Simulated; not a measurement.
# HfBi3: from a guess to a relaxed structure, part 2 of 3

Where does this trial cell of HfBi3 go when cell and atoms are let free?

DFT PBE, scalar-relativistic, plane waves, PAW. Earlier steps stand in the parts before.

**4. Full relaxation**

The end of the coarse run is made exact in the group found at a tolerance of 0.06 Å and reduced to its primitive cell.

Input file input.yaml:

```yaml
crystal:
  lattice:
    - [3.4641749938, 0.0, 0.0]
    - [-1.7320874969, 3.0000635478, 0.0]
    - [0.0, 0.0, 11.0213102427]
  atoms:
    - { symbol: Hf, position: [0.0, 0.0, 0.5] }
    - { symbol: Bi, position: [0.6666666667, 0.3333333333, 0.7216096355] }
    - { symbol: Bi, position: [0.0, 0.0, 0.0] }
    - { symbol: Bi, position: [0.3333333333, 0.6666666667, 0.2783903645] }
basis:
  ecutwfc: 420
kpoints:
  mp_grid: { grid: [18, 18, 4] }
hamiltonian:
  xc: pbe
scf:
  occupations: { method: gaussian, width: 0.1 }
output:
  forces: true
  stress: true
  eigenvalues: true
relax:
  adjacent_minimum: "off"
  f_tol: 0.01
  max_steps: 80
  cell: { stress_tol: 0.05 }
```

Run with:

```sh
dft run input.yaml --threads 1 --pin off --max-ram 2560MiB --backend cpu --events-out ev --progress --plain --runs-dir out
```

Standard output:

```text
Warning: RAYON_NUM_THREADS=1 ignored (pool sized by the plan → 1); use --threads N
Engine: dft, x86_64-unknown-linux-gnu
Pseudopotentials: kind: paw
Pseudopotential: Hf, paw, valence charge 26, recommended cutoff 420 eV (normal), Hf.paw
Pseudopotential: Bi, paw, valence charge 15, recommended cutoff 420 eV (normal), Bi.paw
Functional definition: PBE
  parameter kappa = 0.804
  parameter beta = 0.06672455060314922
  exchange = pbe_x(kappa = kappa, mu = beta*pi^2/3)
  correlation = pbe_c(beta = beta)
Crystal: 4 atoms, lattice volume = 114.542 Å³
Basis set: ecut = 420 eV, 2239 PW (Γ), exchange–correlation on 48×48×150 points (8 copies of the dense FFT grid, shifted against one another)
Bands: 43, of which v1, the nominal top of the filled ones, is band 36 counted from 1 (35 counted from 0)
Symmetry: 12 space group operations
Space group: P-3m1 (ITA 164), of the structure as read, at distance tolerance 4.9e-5 Å
k-points: 138 of 1296
Non-local potential: Hf, projectors of the file, l = 0: 3, l = 1: 2, l = 2: 2, l = 3: 3
Non-local potential: Bi, projectors of the file, l = 0: 2, l = 1: 2, l = 2: 2, l = 3: 2
PAW form: soft (Blöchl's): semilocal exchange-correlation on the pseudo side does not see the compensation charge
PAW one-centre angular grid: Hf, 590 points (default); XC on 64 Gauss nodes
PAW one-centre angular grid: Bi, 590 points (default); XC on 64 Gauss nodes
Initial density: superposition of atomic densities (neutral atoms: chi_scale 0, normalization atom), corrected by the library's trained network
Initial wavefunctions: pseudopotential atomic-orbital guess
Functional: x = pbe(κ = 0.804, μ = 0.2195149727645171), c = pbe(β = 0.06672455060314922)
SCF iter   1: F=—  HF=-52910.576576 eV  |F-HF|=—  |Δ(HF+E_count)|=         —  Δρ=3.85e-3  dr2=2.27e-1  ethr=1.77e-3  ⟨swp⟩=6.4  Hψ=21561  notcnv=0
preconditioner: auto → Kerker (q_TF=auto, 2.519 Å⁻¹)  [metal: Δε(μ)=0.002 eV  Ē_g=17.563 eV  σ=0.100 eV  W_gap=0.01  n_scr=38 (ndim 8)  ℏωp=27.5 eV  f_vac=0.000  D(μ)=4.67/eV (n_scr^D=50)]
SCF iter   2: F=—  HF=-52910.569139 eV  |F-HF|=—  |Δ(HF+E_count)|=   7.44e-3  Δρ=1.56e-3  dr2=3.09e-2  ethr=3.20e-4  ⟨swp⟩=1.0  Hψ=7038  notcnv=0  defer=1
SCF iter   3: F=—  HF=-52910.568036 eV  |F-HF|=—  |Δ(HF+E_count)|=   1.10e-3  Δρ=6.03e-4  dr2=2.72e-3  ethr=4.35e-5  ⟨swp⟩=2.0  Hψ=6333  notcnv=0  defer=2
SCF iter   4: F=—  HF=-52910.567740 eV  |F-HF|=—  |Δ(HF+E_count)|=   2.95e-4  Δρ=3.66e-4  dr2=3.62e-4  ethr=3.83e-6  ⟨swp⟩=2.0  Hψ=7062  notcnv=0  defer=2
SCF iter   5: F=—  HF=-52910.567721 eV  |F-HF|=—  |Δ(HF+E_count)|=   1.98e-5  Δρ=8.91e-5  dr2=1.12e-5  ethr=5.10e-7  ⟨swp⟩=2.0  Hψ=10542  notcnv=0  defer=2
SCF iter   6: F=—  HF=-52910.567711 eV  |F-HF|=—  |Δ(HF+E_count)|=   9.87e-6  Δρ=2.90e-5  dr2=8.00e-6  ethr=1.58e-8  ⟨swp⟩=2.0  Hψ=10566  notcnv=0  defer=2
SCF iter   7: F=—  HF=-52910.567710 eV  |F-HF|=—  |Δ(HF+E_count)|=   3.84e-7  Δρ=9.82e-6  dr2=1.92e-7  ethr=1.13e-8  ⟨swp⟩=1.5  Hψ=5762  notcnv=0  defer=2
SCF iter   8: F=-52910.567710 eV  HF=-52910.567710 eV  |F-HF|=1.40e-8  |Δ(HF+E_count)|=   1.21e-8  Δρ=3.55e-6  dr2=2.30e-8  ethr=1.41e-10  ⟨swp⟩=9.9  Hψ=26127  notcnv=0
SCF 1 converged in 8 iterations: F = -52910.567710 eV  dr2 = 2.30e-8
relax step   1: F+E_penalty+E_count = -52910.56771048 eV  Δ(F+E_penalty+E_count) = +0.000e0 eV  max|allowed force component| = 1.441e-1 eV/Å  Δτ_max = 0.0000 Å  P = +0.531 GPa  Ω = 114.542 Å³  (8 SCF iters, dr2 threshold 1.00e-7 eV, accepted)
Crystal: 4 atoms, lattice volume = 116.203 Å³
Basis set: ecut = 420 eV, 2275 PW (Γ), exchange–correlation on 48×48×150 points (8 copies of the dense FFT grid, shifted against one another)
Initial density: handed on by an earlier stage of this run
Initial wavefunctions: those handed on with the density
iter 1 solved again at ethr=7.25e-4 eV; its pass at ethr=3.10e-3 eV (dr2=5.15e-1 eV) is discarded
SCF iter   1: F=—  HF=-52910.618490 eV  |F-HF|=—  |Δ(HF+E_count)|=         —  Δρ=4.97e-3  dr2=5.16e-1  ethr=7.25e-4  ⟨swp⟩=1.0  Hψ=31456  notcnv=0
preconditioner: auto → Kerker (q_TF=auto, 2.513 Å⁻¹)  [metal: Δε(μ)=0.005 eV  Ē_g=17.574 eV  σ=0.100 eV  W_gap=0.03  n_scr=38 (ndim 8)  ℏωp=27.3 eV  f_vac=0.000  D(μ)=4.18/eV (n_scr^D=38)]
SCF iter   2: F=—  HF=-52910.598120 eV  |F-HF|=—  |Δ(HF+E_count)|=   2.04e-2  Δρ=2.19e-3  dr2=1.05e-1  ethr=7.25e-4  ⟨swp⟩=1.0  Hψ=5934  notcnv=0
SCF iter   3: F=—  HF=-52910.593097 eV  |F-HF|=—  |Δ(HF+E_count)|=   5.02e-3  Δρ=8.42e-4  dr2=7.35e-3  ethr=1.48e-4  ⟨swp⟩=1.8  Hψ=6735  notcnv=0
SCF iter   4: F=—  HF=-52910.591689 eV  |F-HF|=—  |Δ(HF+E_count)|=   1.41e-3  Δρ=5.92e-4  dr2=1.29e-3  ethr=1.04e-5  ⟨swp⟩=2.1  Hψ=8455  notcnv=0
SCF iter   5: F=—  HF=-52910.591424 eV  |F-HF|=—  |Δ(HF+E_count)|=   2.65e-4  Δρ=1.67e-4  dr2=1.39e-4  ethr=1.81e-6  ⟨swp⟩=2.0  Hψ=6920  notcnv=0
SCF iter   6: F=—  HF=-52910.591435 eV  |F-HF|=—  |Δ(HF+E_count)|=   1.16e-5  Δρ=8.08e-5  dr2=1.01e-5  ethr=1.96e-7  ⟨swp⟩=2.0  Hψ=6543  notcnv=0
SCF iter   7: F=—  HF=-52910.591435 eV  |F-HF|=—  |Δ(HF+E_count)|=   1.16e-7  Δρ=2.10e-5  dr2=1.27e-6  ethr=1.42e-8  ⟨swp⟩=2.0  Hψ=7379  notcnv=0
SCF iter   8: F=-52910.591435 eV  HF=-52910.591435 eV  |F-HF|=1.69e-7  |Δ(HF+E_count)|=   1.66e-7  Δρ=7.89e-6  dr2=2.16e-7  ethr=5.63e-10  ⟨swp⟩=7.0  Hψ=26676  notcnv=0
SCF 2 converged in 8 iterations: F = -52910.591435 eV  dr2 = 2.16e-7
relax step   2: F+E_penalty+E_count = -52910.59143501 eV  Δ(F+E_penalty+E_count) = -2.372e-2 eV  max|allowed force component| = 1.378e-2 eV/Å  Δτ_max = 0.0493 Å  P = +0.248 GPa  Ω = 116.203 Å³  energy of the carried Pulay correction = -3.537e-4 eV  (8 SCF iters, dr2 threshold 4.00e-7 eV, accepted)
Crystal: 4 atoms, lattice volume = 117.160 Å³
Basis set: ecut = 420 eV, 2295 PW (Γ), exchange–correlation on 48×48×150 points (8 copies of the dense FFT grid, shifted against one another)
iter 1 solved again at ethr=2.55e-4 eV; its pass at ethr=3.10e-3 eV (dr2=1.81e-1 eV) is discarded
SCF iter   1: F=—  HF=-52910.609341 eV  |F-HF|=—  |Δ(HF+E_count)|=         —  Δρ=3.02e-3  dr2=1.81e-1  ethr=2.55e-4  ⟨swp⟩=1.0  Hψ=30814  notcnv=0
preconditioner: auto → Kerker (q_TF=auto, 2.510 Å⁻¹)  [metal: Δε(μ)=0.008 eV  Ē_g=17.549 eV  σ=0.100 eV  W_gap=0.05  n_scr=38 (ndim 8)  ℏωp=27.2 eV  f_vac=0.000  D(μ)=4.96/eV (n_scr^D=52)]
SCF iter   2: F=—  HF=-52910.602256 eV  |F-HF|=—  |Δ(HF+E_count)|=   7.08e-3  Δρ=1.33e-3  dr2=3.53e-2  ethr=2.55e-4  ⟨swp⟩=1.0  Hψ=5934  notcnv=0
SCF iter   3: F=—  HF=-52910.600526 eV  |F-HF|=—  |Δ(HF+E_count)|=   1.73e-3  Δρ=5.10e-4  dr2=3.15e-3  ethr=4.97e-5  ⟨swp⟩=2.0  Hψ=6895  notcnv=0
SCF iter   4: F=—  HF=-52910.599997 eV  |F-HF|=—  |Δ(HF+E_count)|=   5.30e-4  Δρ=3.38e-4  dr2=5.46e-4  ethr=4.43e-6  ⟨swp⟩=2.0  Hψ=7001  notcnv=0
SCF iter   5: F=—  HF=-52910.599893 eV  |F-HF|=—  |Δ(HF+E_count)|=   1.03e-4  Δρ=1.04e-4  dr2=2.38e-5  ethr=7.69e-7  ⟨swp⟩=2.0  Hψ=6882  notcnv=0
SCF iter   6: F=—  HF=-52910.599895 eV  |F-HF|=—  |Δ(HF+E_count)|=   1.77e-6  Δρ=4.64e-5  dr2=8.95e-6  ethr=3.36e-8  ⟨swp⟩=2.1  Hψ=10399  notcnv=0
SCF iter   7: F=-52910.599895 eV  HF=-52910.599895 eV  |F-HF|=3.43e-9  |Δ(HF+E_count)|=   2.71e-7  Δρ=1.23e-5  dr2=3.30e-7  ethr=5.63e-10  ⟨swp⟩=5.8  Hψ=29602  notcnv=0
SCF 3 converged in 7 iterations: F = -52910.599895 eV  dr2 = 3.30e-7
relax step   3: F+E_penalty+E_count = -52910.59989491 eV  Δ(F+E_penalty+E_count) = -8.460e-3 eV  max|allowed force component| = 3.494e-2 eV/Å  Δτ_max = 0.0195 Å  P = +0.109 GPa  Ω = 117.160 Å³  energy of the carried Pulay correction = -5.553e-4 eV  (7 SCF iters, dr2 threshold 4.00e-7 eV, accepted)
[... from here on, the SCF cycles and remarks between the steps are left out ...]
relax step   4: F+E_penalty+E_count = -52910.60661791 eV  Δ(F+E_penalty+E_count) = -6.723e-3 eV  max|allowed force component| = 3.415e-2 eV/Å  Δτ_max = 0.0367 Å  P = -0.091 GPa  Ω = 118.801 Å³  energy of the carried Pulay correction = -8.967e-4 eV  (9 SCF iters, dr2 threshold 2.18e-7 eV, accepted)
relax step   5: F+E_penalty+E_count = -52910.62831239 eV  Δ(F+E_penalty+E_count) = -2.169e-2 eV  max|allowed force component| = 2.111e-3 eV/Å  Δτ_max = 0.0425 Å  P = +0.602 GPa  Ω = 119.176 Å³  energy of the carried Pulay correction = -9.743e-4 eV  (8 SCF iters, dr2 threshold 4.00e-7 eV, accepted)
relax step   6: F+E_penalty+E_count = -52910.66556060 eV  Δ(F+E_penalty+E_count) = -3.725e-2 eV  max|allowed force component| = 4.892e-2 eV/Å  Δτ_max = 0.0616 Å  P = +0.034 GPa  Ω = 122.686 Å³  energy of the carried Pulay correction = -1.687e-3 eV  (9 SCF iters, dr2 threshold 4.00e-7 eV, accepted)
relax step   7: F+E_penalty+E_count = -52910.66147810 eV  Δ(F+E_penalty+E_count) = +4.082e-3 eV  max|allowed force component| = 5.962e-2 eV/Å  Δτ_max = 0.0861 Å  P = +1.004 GPa  Ω = 124.315 Å³  energy of the carried Pulay correction = -2.011e-3 eV  (9 SCF iters, dr2 threshold 4.00e-7 eV, rejected (line search))
relax step   8: F+E_penalty+E_count = -52910.67416523 eV  Δ(F+E_penalty+E_count) = -8.605e-3 eV  max|allowed force component| = 2.714e-2 eV/Å  Δτ_max = 0.0464 Å  P = -0.251 GPa  Ω = 125.052 Å³  energy of the carried Pulay correction = -2.155e-3 eV  (11 SCF iters, accepted)
relax step   9: F+E_penalty+E_count = -52910.67530331 eV  Δ(F+E_penalty+E_count) = -1.138e-3 eV  max|allowed force component| = 1.039e-2 eV/Å  Δτ_max = 0.0167 Å  P = +0.089 GPa  Ω = 125.044 Å³  energy of the carried Pulay correction = -2.154e-3 eV  (6 SCF iters, dr2 threshold 3.38e-7 eV, accepted)
relax step  10: F+E_penalty+E_count = -52910.67537772 eV  Δ(F+E_penalty+E_count) = -7.441e-5 eV  max|allowed force component| = 1.777e-3 eV/Å  Δτ_max = 0.0034 Å  P = -0.007 GPa  Ω = 125.104 Å³  energy of the carried Pulay correction = -2.166e-3 eV  (5 SCF iters, dr2 threshold 3.21e-8 eV, accepted)
relax step  11: F+E_penalty+E_count = -52910.68832064 eV  Δ(F+E_penalty+E_count) = -1.294e-2 eV  max|allowed force component| = 1.861e-3 eV/Å  Δτ_max = 0.0000 Å  P = +0.198 GPa  Ω = 125.104 Å³  stress off target by 5.51e-1 GPa  SCF on the basis re-selected at this cell (its energy is not comparable with the rows above)  (8 SCF iters)
relax step  12: F+E_penalty+E_count = -52910.69328563 eV  Δ(F+E_penalty+E_count) = -4.965e-3 eV  max|allowed force component| = 6.650e-3 eV/Å  Δτ_max = 0.0316 Å  P = +0.125 GPa  Ω = 126.792 Å³  energy of the carried Pulay correction = -3.282e-4 eV  (7 SCF iters, dr2 threshold 4.00e-7 eV, accepted)
relax step  13: F+E_penalty+E_count = -52910.69553308 eV  Δ(F+E_penalty+E_count) = -2.247e-3 eV  max|allowed force component| = 5.678e-3 eV/Å  Δτ_max = 0.0346 Å  P = +0.067 GPa  Ω = 128.765 Å³  energy of the carried Pulay correction = -7.241e-4 eV  (8 SCF iters, dr2 threshold 2.98e-7 eV, accepted)
relax step  14: F+E_penalty+E_count = -52910.69555891 eV  Δ(F+E_penalty+E_count) = -2.583e-5 eV  max|allowed force component| = 2.446e-3 eV/Å  Δτ_max = 0.0076 Å  P = -0.003 GPa  Ω = 129.358 Å³  energy of the carried Pulay correction = -8.468e-4 eV  (8 SCF iters, dr2 threshold 2.55e-8 eV, accepted)
iter 1 solved again at ethr=7.29e-8 eV; its pass at ethr=3.10e-3 eV (dr2=5.18e-5 eV) is discarded
SCF iter   1: F=—  HF=-52910.694562 eV  |F-HF|=—  |Δ(HF+E_count)|=         —  Δρ=2.98e-4  dr2=4.04e-6  ethr=7.29e-8  ⟨swp⟩=4.0  Hψ=40096  notcnv=0
preconditioner: auto → LDOS  [metal: Δε(μ)=0.001 eV  Ē_g=17.526 eV  σ=0.100 eV  W_gap=0.01  n_scr=40 (ndim 8)  ℏωp=25.9 eV  f_vac=0.043  D(μ)=3.02/eV (n_scr^D=8)  β→1.0]
SCF iter   2: F=—  HF=-52910.696342 eV  |F-HF|=—  |Δ(HF+E_count)|=   1.78e-3  Δρ=1.84e-5  dr2=7.19e-7  ethr=5.69e-9  ⟨swp⟩=2.0  Hψ=10867  notcnv=0
SCF iter   3: F=—  HF=-52910.696338 eV  |F-HF|=—  |Δ(HF+E_count)|=   3.07e-6  Δρ=1.73e-5  dr2=5.43e-7  ethr=1.01e-9  ⟨swp⟩=2.1  Hψ=10839  notcnv=0
SCF iter   4: F=—  HF=-52910.696340 eV  |F-HF|=—  |Δ(HF+E_count)|=   1.49e-6  Δρ=7.49e-6  dr2=4.41e-8  ethr=7.65e-10  ⟨swp⟩=2.0  Hψ=10585  notcnv=0
SCF iter   5: F=—  HF=-52910.696341 eV  |F-HF|=—  |Δ(HF+E_count)|=   1.04e-6  Δρ=1.11e-6  dr2=3.71e-9  ethr=6.21e-11  ⟨swp⟩=2.0  Hψ=8191  notcnv=0
SCF iter   6: F=—  HF=-52910.696341 eV  |F-HF|=—  |Δ(HF+E_count)|=   5.76e-9  Δρ=3.77e-7  dr2=7.62e-10  ethr=5.23e-12  ⟨swp⟩=2.0  Hψ=9824  notcnv=0
SCF iter   7: F=—  HF=-52910.696341 eV  |F-HF|=—  |Δ(HF+E_count)|=  2.33e-10  Δρ=1.47e-7  dr2=9.35e-11  ethr=1.07e-12  ⟨swp⟩=1.5  Hψ=7115  notcnv=0
SCF iter   8: F=-52910.696341 eV  HF=-52910.696341 eV  |F-HF|=7.28e-12  |Δ(HF+E_count)|=    0.00e0  Δρ=3.94e-8  dr2=3.42e-12  ethr=1.00e-12  ⟨swp⟩=4.6  Hψ=20308  notcnv=0
SCF 15 converged in 8 iterations: F = -52910.696341 eV  dr2 = 3.42e-12
relax step  15: F+E_penalty+E_count = -52910.69634100 eV  Δ(F+E_penalty+E_count) = -7.821e-4 eV  max|allowed force component| = 2.560e-3 eV/Å  Δτ_max = 0.0000 Å  P = -0.009 GPa  Ω = 129.358 Å³  stress off target by 9.21e-3 GPa  SCF on the basis re-selected at this cell (its energy is not comparable with the rows above)  (8 SCF iters)
basis re-selected at this cell: Δ(F+E_penalty+E_count) = -7.821e-4 eV, ΔP = -0.005 GPa vs the last step (what re-selecting the basis moved, of the pressure what is left beyond the Pulay correction that the steps carried, after the strain that the cell walked since its last selection, with what the two solves' SCF thresholds leave and, on support functions, any second-order correction that the steps lacked; it is no measure of the basis error at this ecutwfc). This SCF's stress stands 9.21e-3 GPa from its target on what of the cell is left free (relax.cell.stress_tol is 5.00e-2 GPa) and its largest allowed force component is 2.56e-3 eV/Å (relax.f_tol is 1.00e-2 eV/Å): within both
SCF converged after 8 iterations
Free energy (F): -52910.696341 eV
Harris-Foulkes:  -52910.696341 eV  (|F-HF|=7.28e-12)
Internal energy: -52910.681258 eV  (E = F + TS)
E sigma→0 (E₀):  -52910.688800 eV
Entropy (-TS):   -0.015083 eV (-3.771 meV/atom)
Fermi energy:    11.390352 eV
--- Per-component energies (eV) ---
  E_band       = -448.338412
  E_kinetic    = 1328.441040
  E_local      = -16464.659124  (includes V_loc(G=0)·N_el)
  E_nonlocal   = 433.745103
  E_hartree    = 7191.702504
  E_xc         = -752.618731
  E_vxc        = -697.332347  (∫ρ·V_xc dr)
  E_paw        = -38915.584055  (= ΣΔE_a)
  E_vpaw       = 568.063370  (= ΣTr[D̂ρ^β])
  E_aug_tail   = -0.001314  (compensation charges beyond the density's cutoff)
  E_ewald      = -5731.706681
  E_smearing   = -0.015083  (= −TS)
  E_closure    = 0.000000  (closes the sum)
  Σ components = -52910.696341   (vs F -52910.696341, Δ=0.00e0)
--- Forces (eV/Å), atoms counted from 1 ---
  atom   1  Hf     0.00000000     0.00000000     0.00000000
  atom   2  Bi    -0.00000000     0.00000000    -0.00255988
  atom   3  Bi    -0.00000000    -0.00000000     0.00000000
  atom   4  Bi     0.00000000    -0.00000000     0.00255988
  max |Σ_I F_I| component: 2.31e-18 eV/Å
--- Stress (GPa, compression-positive) ---
       -0.008481       0.000000      -0.000000
        0.000000      -0.008481      -0.000000
        0.000000      -0.000000      -0.009211
  P = ⅓ Tr σ = -0.0087 GPa (-0.087 kbar)
--- Band table (eV; the first three rows and the last of 138) ---
  k-point 0: bands = ["-50.8810", "-19.6162", "-19.3144", "-19.3144", "-11.5866", "-11.5866", "-11.5616", "-11.4378", "-11.4378", "-11.4371", "-11.4371", "-11.4208", "-11.4208", "-11.3136", "-11.3112", "-11.2043", "-11.2043", "-11.2029", "-11.2029", "-1.5558", "-1.2597", "-1.1008", "-0.8635", "-0.8635", "-0.8626", "-0.8526", "-0.8418", "-0.8418", "-0.8147", "5.8859", "7.6663", "9.7776", "10.0387", "12.5716", "12.5716", "14.2623", "14.2623", "14.6321", "16.9058", "16.9058", "17.2651", "17.2651", "17.7757"]
  k-point 1: bands = ["-50.8810", "-19.6162", "-19.3144", "-19.3144", "-11.5866", "-11.5866", "-11.5616", "-11.4378", "-11.4378", "-11.4371", "-11.4371", "-11.4208", "-11.4208", "-11.3136", "-11.3112", "-11.2043", "-11.2043", "-11.2029", "-11.2029", "-1.5436", "-1.2971", "-1.0750", "-0.8635", "-0.8635", "-0.8623", "-0.8526", "-0.8418", "-0.8418", "-0.8147", "5.8411", "7.8981", "9.1985", "10.4147", "12.5716", "12.5716", "14.2622", "14.2622", "14.9285", "16.9124", "16.9124", "16.9837", "17.2524", "17.2524"]
  k-point 2: bands = ["-50.8810", "-19.6162", "-19.3144", "-19.3144", "-11.5866", "-11.5866", "-11.5616", "-11.4378", "-11.4378", "-11.4371", "-11.4371", "-11.4208", "-11.4208", "-11.3136", "-11.3112", "-11.2043", "-11.2043", "-11.2029", "-11.2029", "-1.5287", "-1.3311", "-1.0554", "-0.8635", "-0.8635", "-0.8621", "-0.8526", "-0.8418", "-0.8418", "-0.8147", "5.8003", "8.4044", "8.5487", "10.5823", "12.5716", "12.5716", "14.2622", "14.2622", "15.5806", "15.9833", "16.9195", "16.9195", "17.2395", "17.2395"]
  k-point 137: bands = ["-50.8609", "-19.5580", "-19.5525", "-19.5525", "-11.4883", "-11.4883", "-11.4878", "-11.4878", "-11.4198", "-11.3409", "-11.3371", "-11.3356", "-11.3356", "-11.2774", "-11.2759", "-11.2759", "-11.2694", "-11.1648", "-11.1648", "-0.8619", "-0.8619", "-0.8560", "-0.8552", "-0.8552", "-0.8377", "-0.8278", "1.9644", "1.9644", "2.1606", "7.7490", "8.1304", "8.1304", "8.5356", "8.8542", "8.8542", "10.1644", "10.1644", "12.1961", "12.3434", "12.3434", "14.3018", "15.1757", "15.1757"]
--- Relaxed structure (13 steps of the walk, 12 accepted, 2 SCFs on fresh bases) ---
  F+E_penalty+E_count = -52910.69634100 eV   max|allowed force component| = 2.560e-3 eV/Å   (the final SCF, on the basis selected at the relaxed cell)
  cell:  # Å, volume = 129.3584 Å³
    - [3.357374261312709, -4.651446782865468e-32, 4.3978160261703755e-17]
    - [-1.6786871306563544, 2.9075714003088198, -2.198908013085189e-17]
    - [1.3991699293879206e-16, -1.456905190367173e-33, 13.251488281044825]
  atoms:
    - { symbol: Hf, position: [3.0814879110195774e-33, 2.881728663783874e-34, 0.49999999999999994] }
    - { symbol: Bi, position: [0.6666666666666667, 0.33333333333333337, 0.6904853513357787] }
    - { symbol: Bi, position: [-7.867841779105637e-34, 2.124412878609635e-34, 8.154813607356814e-35] }
    - { symbol: Bi, position: [0.33333333333333337, 0.6666666666666669, 0.3095146486642211] }
```

Run time: 12 min. Hardware: 1 thread of Intel Xeon at 2.70GHz, shared host; peak memory 0.82 GiB.

The steps of the relaxation:

```
step  energy from step 1 (eV/cell)  largest force component (eV/Å)  pressure (GPa)  volume (Å³)
   1                        0.0000                          0.1441            0.53       114.54
   2                       -0.0237                          0.0138            0.25       116.20
   3                       -0.0322                          0.0349            0.11       117.16
   4                       -0.0389                          0.0341           -0.09       118.80
   5                       -0.0606                          0.0021            0.60       119.18
   6                       -0.0979                          0.0489            0.03       122.69
   7                       -0.0938                          0.0596            1.00       124.32
   8                       -0.1065                          0.0271           -0.25       125.05
   9                       -0.1076                          0.0104            0.09       125.04
  10                       -0.1077                          0.0018           -0.01       125.10
  11                       -0.1206                          0.0019            0.20       125.10
  12                       -0.1256                          0.0066            0.13       126.79
  13                       -0.1278                          0.0057            0.07       128.77
  14                       -0.1278                          0.0024            0.00       129.36
  15                       -0.1286                          0.0026           -0.01       129.36
```

Step 1 is the start. Steps 11, 15 each repeat the geometry before them on a plane-wave basis chosen anew, so the energy can jump there without any move. Step 7 was tried and not accepted.

|  | before | after | change |
| --- | --- | --- | --- |
| a (Å) | 3.464 | 3.357 | -3.1 % |
| b (Å) | 3.464 | 3.357 | -3.1 % |
| c (Å) | 11.021 | 13.251 | +20.2 % |
| volume (Å³/atom) | 28.64 | 32.34 | +12.9 % |
| shortest distance (Å) | 3.157 | 3.183 | +0.8 % |
| space group (0.01 Å) | P-3m1 | P-3m1 | same |

Forces and stress were held to the start's 12 operations: a distortion of lower symmetry was not tested.

(Continued in part 3 of 3.)
